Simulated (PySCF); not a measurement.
# C2H10OSi2: core binding energies at several levels of theory, part 2 of 4

PySCF 2.14.0. Atoms count from 0.

**5. X-ray photoelectron lines: PBE0, X2C**

What the job is given:

```
{"job": {"kind": "xps", "xc": "PBE0"}, "charge": 0, "multiplicity": 1}
C     -2.461336     0.985200    -0.109902
C     -1.610493    -0.243056     0.106316
O     -0.249831     0.099372    -0.029511
Si     0.996893    -0.993199     0.167276
Si     2.971268     0.216373    -0.160724
H     -3.529920     0.741788    -0.010136
H     -2.208580     1.761494     0.627414
H     -2.289007     1.399349    -1.114377
H     -1.800231    -0.665865     1.112701
H     -1.882222    -1.029425    -0.625247
H      0.876042    -2.119812    -0.817035
H      0.954475    -1.602105     1.538603
H      3.066870     1.327772     0.834350
H      4.150558    -0.688646     0.013267
H      3.006006     0.792880    -1.539357
```

Level: delta-SCF UKS PBE0, pcX-2 on the ionised atom, pcseg-1 elsewhere, spin-free X2C.

Output:

```text
ground state, core basis on atom 0 (C), 159 functions
  cycle   1  E = -737.09530448  |g| = 6.04e-01
  cycle   2  E = -736.96482883  |g| = 1.02e+00
  cycle   3  E = -737.16801443  |g| = 8.11e-02
  cycle   4  E = -737.16916945  |g| = 3.55e-02
  cycle   5  E = -737.16946091  |g| = 3.50e-03
  cycle   6  E = -737.16946290  |g| = 9.49e-04
  cycle   7  E = -737.16946370  |g| = 2.49e-04
  E(ground) = -737.16979949 Eh
hole in C 1s of atom 0
  cycle   1  E = -725.95731664  |g| = 1.51e+00
  cycle   2  E = -725.69300953  |g| = 1.52e+00
  cycle   3  E = -726.48130009  |g| = 2.39e-01
  cycle   4  E = -726.50061896  |g| = 9.36e-02
  cycle   5  E = -726.50381268  |g| = 2.44e-02
  cycle   6  E = -726.50404771  |g| = 3.64e-03
  cycle   7  E = -726.50405878  |g| = 1.64e-03
  cycle   8  E = -726.50406354  |g| = 6.83e-04
  cycle   9  E = -726.50406267  |g| = 2.87e-04
  E(ion) = -726.50443660 Eh   <S^2> = 0.7626   hole on atom = 1.000   binding energy = 290.219 eV
ground state, core basis on atom 1 (C), 159 functions
  cycle   1  E = -737.17146779  |g| = 5.91e-02
  cycle   2  E = -737.17146211  |g| = 1.76e-02
  cycle   3  E = -737.17147941  |g| = 1.52e-02
  cycle   4  E = -737.17153116  |g| = 5.75e-04
  cycle   5  E = -737.17153179  |g| = 2.04e-04
  E(ground) = -737.17194119 Eh
hole in C 1s of atom 1
  cycle   1  E = -725.89752440  |g| = 1.51e+00
  cycle   2  E = -724.80578608  |g| = 2.05e+00
  cycle   3  E = -726.38209495  |g| = 3.79e-01
  cycle   4  E = -726.43275376  |g| = 2.14e-01
  cycle   5  E = -726.44851479  |g| = 7.17e-02
  cycle   6  E = -726.45046711  |g| = 1.03e-02
  cycle   7  E = -726.45053937  |g| = 2.61e-03
  cycle   8  E = -726.45054871  |g| = 1.16e-03
  cycle   9  E = -726.45054969  |g| = 5.95e-04
  cycle  10  E = -726.45054944  |g| = 1.60e-04
  E(ion) = -726.45102897 Eh   <S^2> = 0.7653   hole on atom = 1.000   binding energy = 291.731 eV
ground state, core basis on atom 2 (O), 159 functions
  cycle   1  E = -737.20064982  |g| = 9.26e-02
  cycle   2  E = -737.20043523  |g| = 4.83e-02
  cycle   3  E = -737.20049076  |g| = 4.56e-02
  cycle   4  E = -737.20084149  |g| = 3.59e-03
  cycle   5  E = -737.20084549  |g| = 5.34e-04
  cycle   6  E = -737.20084557  |g| = 6.35e-05
  E(ground) = -737.20154715 Eh
hole in O 1s of atom 2
  cycle   1  E = -716.62970652  |g| = 2.24e+00
  cycle   2  E = -716.29769793  |g| = 2.12e+00
  cycle   3  E = -717.43120969  |g| = 3.17e-01
  cycle   4  E = -717.46118815  |g| = 7.26e-02
  cycle   5  E = -717.46346723  |g| = 2.18e-02
  cycle   6  E = -717.46369052  |g| = 3.27e-03
  cycle   7  E = -717.46369657  |g| = 9.09e-04
  cycle   8  E = -717.46369794  |g| = 2.75e-04
  E(ion) = -717.46459297 Eh   <S^2> = 0.7584   hole on atom = 1.000   binding energy = 537.070 eV
ground state, core basis on atom 3 (Si), 170 functions
  cycle   1  E = -737.23980722  |g| = 2.16e-01
  cycle   2  E = -737.23906813  |g| = 9.03e-02
  cycle   3  E = -737.23880304  |g| = 9.52e-02
  cycle   4  E = -737.24046906  |g| = 7.22e-03
  cycle   5  E = -737.24047848  |g| = 6.87e-04
  cycle   6  E = -737.24047922  |g| = 1.50e-04
  E(ground) = -737.24091768 Eh
hole in Si 1s of atom 3
  cycle   1  E = -668.36796361  |g| = 4.38e+00
  cycle   2  E = -668.72972531  |g| = 1.93e+00
  cycle   3  E = -669.25103248  |g| = 6.26e-01
  cycle   4  E = -669.41165049  |g| = 3.12e-01
  cycle   5  E = -669.44656454  |g| = 1.11e-01
  cycle   6  E = -669.45220877  |g| = 1.26e-02
  cycle   7  E = -669.45226366  |g| = 5.99e-03
  cycle   8  E = -669.45228276  |g| = 5.13e-04
  cycle   9  E = -669.45228334  |g| = 1.81e-04
  E(ion) = -669.45271958 Eh   <S^2> = 0.7519   hole on atom = 1.000   binding energy = 1844.611 eV
hole in Si 2p of atom 3
  cycle   1  E = -732.98048234  |g| = 1.22e+00
  cycle   2  E = -732.98979447  |g| = 9.62e-01
  cycle   3  E = -733.28979833  |g| = 2.21e-01
  cycle   4  E = -733.30899300  |g| = 1.14e-01
  cycle   5  E = -733.31356267  |g| = 3.35e-02
  cycle   6  E = -733.31412049  |g| = 5.67e-03
  cycle   7  E = -733.31413658  |g| = 9.36e-04
  cycle   8  E = -733.31413753  |g| = 3.11e-04
  E(ion) = -733.31460320 Eh   <S^2> = 0.7525   hole on atom = 1.002   binding energy = 106.840 eV
  2p3/2 = 106.606 eV   2p1/2 = 107.223 eV
ground state, core basis on atom 4 (Si), 170 functions
  cycle   1  E = -737.23227566  |g| = 2.07e-01
  cycle   2  E = -737.23232399  |g| = 2.32e-02
  cycle   3  E = -737.23229472  |g| = 2.35e-02
  cycle   4  E = -737.23238303  |g| = 6.61e-03
  cycle   5  E = -737.23239132  |g| = 4.16e-04
  E(ground) = -737.23283340 Eh
hole in Si 1s of atom 4
  cycle   1  E = -668.38132403  |g| = 4.38e+00
  cycle   2  E = -668.90783054  |g| = 1.83e+00
  cycle   3  E = -669.38075936  |g| = 4.11e-01
  cycle   4  E = -669.45644157  |g| = 1.30e-01
  cycle   5  E = -669.46586033  |g| = 4.29e-02
  cycle   6  E = -669.46656203  |g| = 8.91e-03
  cycle   7  E = -669.46659116  |g| = 3.09e-03
  cycle   8  E = -669.46659527  |g| = 4.09e-04
  E(ion) = -669.46695338 Eh   <S^2> = 0.7520   hole on atom = 1.000   binding energy = 1844.004 eV
hole in Si 2p of atom 4
  cycle   1  E = -732.99077403  |g| = 1.22e+00
  cycle   2  E = -733.09225428  |g| = 8.58e-01
  cycle   3  E = -733.31793006  |g| = 8.90e-02
  cycle   4  E = -733.32233764  |g| = 4.46e-02
  cycle   5  E = -733.32315996  |g| = 2.17e-02
  cycle   6  E = -733.32335635  |g| = 2.88e-03
  cycle   7  E = -733.32335962  |g| = 1.11e-03
  cycle   8  E = -733.32336197  |g| = 3.36e-04
  E(ion) = -733.32372964 Eh   <S^2> = 0.7529   hole on atom = 1.002   binding energy = 106.372 eV
  2p3/2 = 106.169 eV   2p1/2 = 106.785 eV
```

Run time: 59 s. Hardware: 1 thread of Arm Neoverse V2, shared host; peak memory 0.77 GiB.

Binding energies by hole, beside the orbital energy of the ground state; the difference holds orbital relaxation and, for a density functional, its self-interaction error:

```
       hole  stands for                   environment  ΔSCF (eV; 2p as the shell's mean)  −ε (eV)   ⟨S²⟩
  C1s on C0          C0                 methyl carbon                             290.22    278.1  0.763
  C1s on C1          C1           sp3 CH2 bonded to O                             291.73    279.8  0.765
  O1s on O2          O2        oxygen bonded to C, Si                             537.07    523.0  0.758
Si1s on Si3         Si3  silicon bonded to O, Si, 2 H                            1844.61   1807.1  0.752
Si2p on Si3         Si3  silicon bonded to O, Si, 2 H                             106.81     99.9  0.752
Si1s on Si4         Si4     silicon bonded to Si, 3 H                            1844.00   1806.5  0.752
Si2p on Si4         Si4     silicon bonded to Si, 3 H                             106.37     99.4  0.753
```

With the spin-orbit splitting: Si3 2p3/2 106.61, 2p1/2 107.22 eV; Si4 2p3/2 106.17, 2p1/2 106.79 eV. The table gives each 2p level as the mean over the whole 2p shell (two parts 2p3/2, one part 2p1/2), which differs a little from the single hole in the log.

**6. Core holes by ΔSCF: PBE, X2C**

The job, as its differences from that of step 5:

```diff
@@ -1,2 +1,2 @@
-{"job": {"kind": "xps", "xc": "PBE0"}, "charge": 0, "multiplicity": 1}
+{"job": {"kind": "xps", "xc": "PBE"}, "charge": 0, "multiplicity": 1}
 C     -2.461336     0.985200    -0.109902
```

Method: delta-SCF UKS PBE, pcX-2 on the ionised atom, pcseg-1 elsewhere, spin-free X2C.

Output:

```text
ground state, core basis on atom 0 (C), 159 functions
  cycle   1  E = -736.98478761  |g| = 7.28e-01
  cycle   2  E = -736.42958584  |g| = 1.77e+00
  cycle   3  E = -737.08901395  |g| = 1.95e-01
  cycle   4  E = -737.09641075  |g| = 9.30e-02
  cycle   5  E = -737.09832321  |g| = 1.45e-02
  cycle   6  E = -737.09837988  |g| = 4.92e-03
  cycle   7  E = -737.09838790  |g| = 1.05e-03
  cycle   8  E = -737.09838728  |g| = 2.41e-04
  E(ground) = -737.09880536 Eh
hole in C 1s of atom 0
  cycle   1  E = -725.89748902  |g| = 1.52e+00
  cycle   2  E = -724.48378430  |g| = 2.16e+00
  cycle   3  E = -726.35953835  |g| = 4.07e-01
  cycle   4  E = -726.40399492  |g| = 3.11e-01
  cycle   5  E = -726.44082257  |g| = 1.15e-01
  cycle   6  E = -726.44571658  |g| = 2.62e-02
  cycle   7  E = -726.44611849  |g| = 5.82e-03
  cycle   8  E = -726.44613524  |g| = 2.60e-03
  cycle   9  E = -726.44613901  |g| = 6.67e-04
  cycle  10  E = -726.44613937  |g| = 2.09e-04
  E(ion) = -726.44660589 Eh   <S^2> = 0.7602   hole on atom = 1.000   binding energy = 289.861 eV
ground state, core basis on atom 1 (C), 159 functions
  cycle   1  E = -737.09991630  |g| = 7.33e-02
  cycle   2  E = -737.09982259  |g| = 2.74e-02
  cycle   3  E = -737.09976702  |g| = 3.12e-02
  cycle   4  E = -737.09999283  |g| = 2.37e-03
  cycle   5  E = -737.09999601  |g| = 9.60e-04
  cycle   6  E = -737.09999569  |g| = 1.29e-04
  E(ground) = -737.10050359 Eh
hole in C 1s of atom 1
  cycle   1  E = -725.83965975  |g| = 1.52e+00
  cycle   2  E = -722.99367828  |g| = 2.73e+00
  cycle   3  E = -726.11333347  |g| = 7.79e-01
  cycle   4  E = -726.27227993  |g| = 5.77e-01
  cycle   5  E = -726.38639333  |g| = 1.36e-01
  cycle   6  E = -726.39425772  |g| = 3.15e-02
  cycle   7  E = -726.39493777  |g| = 7.24e-03
  cycle   8  E = -726.39497096  |g| = 2.28e-03
  cycle   9  E = -726.39497318  |g| = 5.78e-04
  cycle  10  E = -726.39497335  |g| = 2.18e-04
  E(ion) = -726.39556503 Eh   <S^2> = 0.7624   hole on atom = 1.000   binding energy = 291.296 eV
ground state, core basis on atom 2 (O), 159 functions
  cycle   1  E = -737.12837864  |g| = 1.16e-01
  cycle   2  E = -737.12742029  |g| = 8.35e-02
  cycle   3  E = -737.12727102  |g| = 8.91e-02
  cycle   4  E = -737.12863973  |g| = 7.15e-03
  cycle   5  E = -737.12865206  |g| = 1.33e-03
  cycle   6  E = -737.12865281  |g| = 2.06e-04
  E(ground) = -737.12955183 Eh
hole in O 1s of atom 2
  cycle   1  E = -716.56477743  |g| = 2.26e+00
  cycle   2  E = -715.50306095  |g| = 2.59e+00
  cycle   3  E = -717.29950629  |g| = 4.96e-01
  cycle   4  E = -717.37214337  |g| = 2.23e-01
  cycle   5  E = -717.39877368  |g| = 6.80e-02
  cycle   6  E = -717.40069925  |g| = 1.05e-02
  cycle   7  E = -717.40076745  |g| = 2.53e-03
  cycle   8  E = -717.40077098  |g| = 4.87e-04
  E(ion) = -717.40190936 Eh   <S^2> = 0.7568   hole on atom = 1.000   binding energy = 536.816 eV
ground state, core basis on atom 3 (Si), 170 functions
  cycle   1  E = -737.16870188  |g| = 2.73e-01
  cycle   2  E = -737.16675539  |g| = 1.25e-01
  cycle   3  E = -737.16324833  |g| = 1.81e-01
  cycle   4  E = -737.16940760  |g| = 1.90e-02
  cycle   5  E = -737.16947590  |g| = 2.66e-03
  cycle   6  E = -737.16947616  |g| = 4.53e-04
  E(ground) = -737.17004073 Eh
hole in Si 1s of atom 3
  cycle   1  E = -668.33060134  |g| = 4.42e+00
  cycle   2  E = -667.69144730  |g| = 2.57e+00
  cycle   3  E = -668.57805512  |g| = 1.12e+00
  cycle   4  E = -669.29966500  |g| = 5.18e-01
  cycle   5  E = -669.36589036  |g| = 3.59e-01
  cycle   6  E = -669.42336196  |g| = 5.98e-02
  cycle   7  E = -669.42435757  |g| = 2.99e-02
  cycle   8  E = -669.42481476  |g| = 4.00e-03
  cycle   9  E = -669.42482418  |g| = 1.09e-03
  cycle  10  E = -669.42482484  |g| = 3.48e-04
  E(ion) = -669.42538711 Eh   <S^2> = 0.7515   hole on atom = 1.000   binding energy = 1843.426 eV
hole in Si 2p of atom 3
  cycle   1  E = -732.91869582  |g| = 1.23e+00
  cycle   2  E = -732.37163541  |g| = 1.44e+00
  cycle   3  E = -733.16176243  |g| = 3.95e-01
  cycle   4  E = -733.23287364  |g| = 2.39e-01
  cycle   5  E = -733.24970435  |g| = 1.10e-01
  cycle   6  E = -733.25567400  |g| = 2.15e-02
  cycle   7  E = -733.25590241  |g| = 3.47e-03
  cycle   8  E = -733.25590906  |g| = 9.15e-04
  cycle   9  E = -733.25590926  |g| = 2.54e-04
  E(ion) = -733.25650792 Eh   <S^2> = 0.7516   hole on atom = 1.002   binding energy = 106.493 eV
  2p3/2 = 106.248 eV   2p1/2 = 106.873 eV
ground state, core basis on atom 4 (Si), 170 functions
  cycle   1  E = -737.16159642  |g| = 2.66e-01
  cycle   2  E = -737.16156908  |g| = 4.26e-02
  cycle   3  E = -737.16121240  |g| = 5.69e-02
  cycle   4  E = -737.16177345  |g| = 1.80e-02
  cycle   5  E = -737.16183682  |g| = 2.21e-03
  cycle   6  E = -737.16183726  |g| = 1.47e-04
  E(ground) = -737.16241072 Eh
hole in Si 1s of atom 4
  cycle   1  E = -668.34281665  |g| = 4.42e+00
  cycle   2  E = -666.49410762  |g| = 2.69e+00
  cycle   3  E = -659.90236062  |g| = 2.74e+00
  cycle   4  E = -669.30171506  |g| = 4.95e-01
  cycle   5  E = -669.34658226  |g| = 4.02e-01
  cycle   6  E = -669.43357302  |g| = 8.37e-02
  cycle   7  E = -669.43650173  |g| = 3.49e-02
  cycle   8  E = -669.43697670  |g| = 7.40e-03
  cycle   9  E = -669.43700503  |g| = 1.90e-03
  cycle  10  E = -669.43700629  |g| = 4.44e-04
  E(ion) = -669.43746697 Eh   <S^2> = 0.7515   hole on atom = 1.000   binding energy = 1842.890 eV
hole in Si 2p of atom 4
  cycle   1  E = -732.92836354  |g| = 1.23e+00
  cycle   2  E = -731.22309217  |g| = 1.66e+00
  cycle   3  E = -732.92049339  |g| = 7.65e-01
  cycle   4  E = -733.23774088  |g| = 1.88e-01
  cycle   5  E = -733.25280449  |g| = 1.57e-01
  cycle   6  E = -733.26291670  |g| = 4.30e-02
  cycle   7  E = -733.26365831  |g| = 1.31e-02
  cycle   8  E = -733.26375927  |g| = 1.82e-03
  cycle   9  E = -733.26376111  |g| = 7.61e-04
  cycle  10  E = -733.26376205  |g| = 2.52e-04
  E(ion) = -733.26423748 Eh   <S^2> = 0.7518   hole on atom = 1.002   binding energy = 106.075 eV
  2p3/2 = 105.870 eV   2p1/2 = 106.493 eV
```

Wall time 30 s (1 thread of Arm Neoverse V2, shared host); peak memory 0.72 GiB.

The holes in one table. −ε is the ground-state orbital energy:

```
       hole  stands for                   environment  ΔSCF (eV; 2p as the shell's mean)  −ε (eV)   ⟨S²⟩
  C1s on C0          C0                 methyl carbon                             289.86    268.9  0.760
  C1s on C1          C1           sp3 CH2 bonded to O                             291.30    270.5  0.762
  O1s on O2          O2        oxygen bonded to C, Si                             536.82    510.6  0.757
Si1s on Si3         Si3  silicon bonded to O, Si, 2 H                            1843.43   1783.9  0.751
Si2p on Si3         Si3  silicon bonded to O, Si, 2 H                             106.46     94.4  0.752
Si1s on Si4         Si4     silicon bonded to Si, 3 H                            1842.89   1783.3  0.752
Si2p on Si4         Si4     silicon bonded to Si, 3 H                             106.08     94.0  0.752
```

With the spin-orbit splitting: Si3 2p3/2 106.25, 2p1/2 106.87 eV; Si4 2p3/2 105.87, 2p1/2 106.49 eV. The table gives each 2p level as the mean over the whole 2p shell (two parts 2p3/2, one part 2p1/2), which differs a little from the single hole in the log.

**7. Core holes by ΔSCF: HF, X2C**

The job, as its differences from that of step 6:

```diff
@@ -1,2 +1,2 @@
-{"job": {"kind": "xps", "xc": "PBE"}, "charge": 0, "multiplicity": 1}
+{"job": {"kind": "xps", "xc": "HF"}, "charge": 0, "multiplicity": 1}
 C     -2.461336     0.985200    -0.109902
```

With the program's defaults for keys left out, this is: delta-SCF UKS HF, pcX-2 on the ionised atom, pcseg-1 elsewhere, spin-free X2C.

Output:

```text
ground state, core basis on atom 0 (C), 159 functions
  cycle   1  E = -735.33091177  |g| = 5.58e-01
  cycle   2  E = -735.40399318  |g| = 3.10e-01
  cycle   3  E = -735.42293513  |g| = 7.30e-02
  cycle   4  E = -735.42463941  |g| = 1.31e-02
  cycle   5  E = -735.42470971  |g| = 3.28e-03
  cycle   6  E = -735.42471481  |g| = 8.44e-04
  cycle   7  E = -735.42471528  |g| = 1.66e-04
  E(ground) = -735.42471528 Eh
hole in C 1s of atom 0
  cycle   1  E = -724.20095367  |g| = 1.49e+00
  cycle   2  E = -724.57095965  |g| = 7.27e-01
  cycle   3  E = -724.74172234  |g| = 9.80e-02
  cycle   4  E = -724.74572965  |g| = 2.28e-02
  cycle   5  E = -724.74624163  |g| = 1.57e-02
  cycle   6  E = -724.74661771  |g| = 8.42e-03
  cycle   7  E = -724.74679319  |g| = 2.39e-03
  cycle   8  E = -724.74680531  |g| = 7.54e-04
  cycle   9  E = -724.74680613  |g| = 2.55e-04
  E(ion) = -724.74680613 Eh   <S^2> = 0.7849   hole on atom = 1.000   binding energy = 290.561 eV
ground state, core basis on atom 1 (C), 159 functions
  cycle   1  E = -735.42766023  |g| = 2.78e-02
  cycle   2  E = -735.42774183  |g| = 4.76e-03
  cycle   3  E = -735.42774667  |g| = 1.78e-03
  cycle   4  E = -735.42774748  |g| = 2.93e-04
  E(ground) = -735.42774748 Eh
hole in C 1s of atom 1
  cycle   1  E = -724.13694372  |g| = 1.49e+00
  cycle   2  E = -724.47040105  |g| = 8.10e-01
  cycle   3  E = -724.68125972  |g| = 1.29e-01
  cycle   4  E = -724.68801663  |g| = 3.66e-02
  cycle   5  E = -724.68883641  |g| = 1.90e-02
  cycle   6  E = -724.68938650  |g| = 1.17e-02
  cycle   7  E = -724.68977561  |g| = 4.60e-03
  cycle   8  E = -724.68983803  |g| = 1.39e-03
  cycle   9  E = -724.68984211  |g| = 6.79e-04
  cycle  10  E = -724.68984306  |g| = 3.30e-04
  E(ion) = -724.68984306 Eh   <S^2> = 0.7965   hole on atom = 1.000   binding energy = 292.193 eV
ground state, core basis on atom 2 (O), 159 functions
  cycle   1  E = -735.46007013  |g| = 3.95e-02
  cycle   2  E = -735.46022423  |g| = 9.81e-03
  cycle   3  E = -735.46023883  |g| = 5.42e-03
  cycle   4  E = -735.46024372  |g| = 6.26e-04
  cycle   5  E = -735.46024389  |g| = 2.61e-04
  E(ground) = -735.46024389 Eh
hole in O 1s of atom 2
  cycle   1  E = -714.89751267  |g| = 2.21e+00
  cycle   2  E = -715.41686209  |g| = 1.19e+00
  cycle   3  E = -715.72207006  |g| = 1.07e-01
  cycle   4  E = -715.72539626  |g| = 2.07e-02
  cycle   5  E = -715.72575040  |g| = 1.07e-02
  cycle   6  E = -715.72587183  |g| = 3.93e-03
  cycle   7  E = -715.72589176  |g| = 1.04e-03
  cycle   8  E = -715.72589308  |g| = 3.32e-04
  E(ion) = -715.72589308 Eh   <S^2> = 0.7690   hole on atom = 1.000   binding energy = 536.999 eV
ground state, core basis on atom 3 (Si), 170 functions
  cycle   1  E = -735.49808498  |g| = 8.32e-02
  cycle   2  E = -735.49845576  |g| = 2.95e-02
  cycle   3  E = -735.49858270  |g| = 1.16e-02
  cycle   4  E = -735.49860829  |g| = 8.50e-04
  cycle   5  E = -735.49860869  |g| = 2.82e-04
  E(ground) = -735.49860869 Eh
hole in Si 1s of atom 3
  cycle   1  E = -666.54037040  |g| = 4.32e+00
  cycle   2  E = -667.48843174  |g| = 1.01e+00
  cycle   3  E = -667.59153281  |g| = 1.08e-01
  cycle   4  E = -667.59470544  |g| = 4.46e-02
  cycle   5  E = -667.59549168  |g| = 8.49e-03
  cycle   6  E = -667.59554818  |g| = 3.36e-03
  cycle   7  E = -667.59556545  |g| = 1.70e-03
  cycle   8  E = -667.59557207  |g| = 8.61e-04
  cycle   9  E = -667.59557417  |g| = 3.41e-04
  E(ion) = -667.59557417 Eh   <S^2> = 0.7546   hole on atom = 1.000   binding energy = 1847.736 eV
hole in Si 2p of atom 3
  cycle   1  E = -731.25530441  |g| = 1.21e+00
  cycle   2  E = -731.54656492  |g| = 4.07e-01
  cycle   3  E = -731.57886185  |g| = 4.53e-02
  cycle   4  E = -731.57972184  |g| = 2.45e-02
  cycle   5  E = -731.58003698  |g| = 7.34e-03
  cycle   6  E = -731.58011319  |g| = 3.86e-03
  cycle   7  E = -731.58014555  |g| = 1.86e-03
  cycle   8  E = -731.58015470  |g| = 7.35e-04
  cycle   9  E = -731.58015612  |g| = 2.22e-04
  E(ion) = -731.58015612 Eh   <S^2> = 0.7602   hole on atom = 1.002   binding energy = 106.627 eV
  2p3/2 = 106.435 eV   2p1/2 = 107.030 eV
ground state, core basis on atom 4 (Si), 170 functions
  cycle   1  E = -735.48934064  |g| = 7.20e-02
  cycle   2  E = -735.48950764  |g| = 6.30e-03
  cycle   3  E = -735.48951646  |g| = 2.31e-03
  cycle   4  E = -735.48951779  |g| = 9.54e-04
  cycle   5  E = -735.48951812  |g| = 2.34e-04
  E(ground) = -735.48951812 Eh
hole in Si 1s of atom 4
  cycle   1  E = -666.55525945  |g| = 4.32e+00
  cycle   2  E = -667.51725895  |g| = 1.01e+00
  cycle   3  E = -667.61171484  |g| = 7.34e-02
  cycle   4  E = -667.61293322  |g| = 1.17e-02
  cycle   5  E = -667.61302545  |g| = 5.28e-03
  cycle   6  E = -667.61305405  |g| = 2.86e-03
  cycle   7  E = -667.61306842  |g| = 1.60e-03
  cycle   8  E = -667.61307632  |g| = 7.62e-04
  cycle   9  E = -667.61307816  |g| = 2.90e-04
  E(ion) = -667.61307816 Eh   <S^2> = 0.7552   hole on atom = 1.000   binding energy = 1847.012 eV
hole in Si 2p of atom 4
  cycle   1  E = -731.26582173  |g| = 1.20e+00
  cycle   2  E = -731.56511832  |g| = 3.90e-01
  cycle   3  E = -731.58978474  |g| = 2.64e-02
  cycle   4  E = -731.59030054  |g| = 9.99e-03
  cycle   5  E = -731.59043137  |g| = 5.74e-03
  cycle   6  E = -731.59048971  |g| = 3.23e-03
  cycle   7  E = -731.59051432  |g| = 1.53e-03
  cycle   8  E = -731.59052107  |g| = 6.42e-04
  cycle   9  E = -731.59052207  |g| = 2.48e-04
  E(ion) = -731.59052207 Eh   <S^2> = 0.7627   hole on atom = 1.002   binding energy = 106.097 eV
  2p3/2 = 105.898 eV   2p1/2 = 106.492 eV
```

It took 36 s on 1 thread of Arm Neoverse V2, shared host; peak memory 0.64 GiB.

The holes in one table. −ε is the ground-state orbital energy:

```
       hole  stands for                   environment  ΔSCF (eV; 2p as the shell's mean)  −ε (eV)   ⟨S²⟩
  C1s on C0          C0                 methyl carbon                             290.56    305.4  0.785
  C1s on C1          C1           sp3 CH2 bonded to O                             292.19    307.2  0.796
  O1s on O2          O2        oxygen bonded to C, Si                             537.00    559.5  0.769
Si1s on Si3         Si3  silicon bonded to O, Si, 2 H                            1847.74   1876.4  0.755
Si2p on Si3         Si3  silicon bonded to O, Si, 2 H                             106.63    115.5  0.760
Si1s on Si4         Si4     silicon bonded to Si, 3 H                            1847.01   1875.8  0.755
Si2p on Si4         Si4     silicon bonded to Si, 3 H                             106.10    114.9  0.763
```

With the spin-orbit splitting: Si3 2p3/2 106.43, 2p1/2 107.03 eV; Si4 2p3/2 105.90, 2p1/2 106.49 eV. The table gives each 2p level as the mean over the whole 2p shell (two parts 2p3/2, one part 2p1/2), which differs a little from the single hole in the log.

(Continued in part 3 of 4.)
